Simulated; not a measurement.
CH8BNSi, SMILES B[SiH2]CN, vertical energies of changing the electron count

Computed with the DFT code, driven from Python.

Interactive session:
```pycon
>>> import dft as az
>>> from ase import Atoms
>>> def single_point(molecule, charge=0, unpaired=0):
...     calc = (
...         molecule.calculation()
...         .basis(gaussian='def2-SVPD')
...         .functional('PBE')
...     )
...     if charge:
...         calc = calc.charge(charge)
...     if unpaired:
...         calc = calc.spin('collinear', total=unpaired)
...     return calc.run().report['free_energy_ev']
...
>>> atoms = Atoms(['B', 'Si', 'C', 'N', 'H', 'H', 'H', 'H', 'H', 'H', 'H', 'H'], positions=[
...     [-0.8488, 2.0637, 0.0376],
...     [-0.6787, 0.2609, 0.5811],
...     [0.7024, -0.5105, -0.3861],
...     [0.991, -1.8852, 0.0436],
...     [-0.1862, 2.5579, -0.8188],
...     [-1.7416, 2.7902, 0.513],
...     [-0.3491, 0.2216, 2.0247],
...     [-1.8765, -0.4626, 0.308],
...     [0.5193, -0.4476, -1.419],
...     [1.663, 0.067, -0.1404],
...     [1.7562, -2.2647, -0.4172],
...     [0.126, -2.4458, -0.2922],
... ])
>>> mol = az.Crystal.molecule_from_ase(atoms)
>>> parent = single_point(mol, 0, 0)
>>> cation = single_point(mol, 1, 1)
>>> print(f'E(N)   = {parent:.5f} eV')
E(N)   = -11195.72146 eV
>>> print(f'E(N-1) = {cation:.5f} eV  (1 unpaired)')
E(N-1) = -11186.84684 eV  (1 unpaired)
>>> print(f'vertical ionisation energy {cation - parent:.3f} eV')
vertical ionisation energy 8.875 eV
>>> anion = single_point(mol, -1, 1)
>>> print(f'E(N+1) = {anion:.5f} eV  (1 unpaired)')
E(N+1) = -11196.33981 eV  (1 unpaired)
>>> print(f'vertical electron affinity {parent - anion:.3f} eV' + ('' if anion < parent else ' (unbound in this basis)'))
vertical electron affinity 0.618 eV
>>> print(f'fundamental gap IP - EA = {cation + anion - 2 * parent:.3f} eV')
fundamental gap IP - EA = 8.256 eV
```

At this unrelaxed geometry removing an electron costs 8.87 eV and adding one releases 0.62 eV.

Caveats:
- Total energies depend on the basis set; only differences at equal settings carry meaning.
- The geometry is a force-field or estimated start, not a minimum of this method, and the basis set is short of its limit. All parts are taken at fixed geometry, without zero-point energy. At an unrelaxed start these energies can be a whole eV from those at the minimum, and a small affinity can change sign.
- Run time: 25 s on 1 thread of Arm Neoverse V2, with other jobs on the host, peak memory 0.35 GiB.
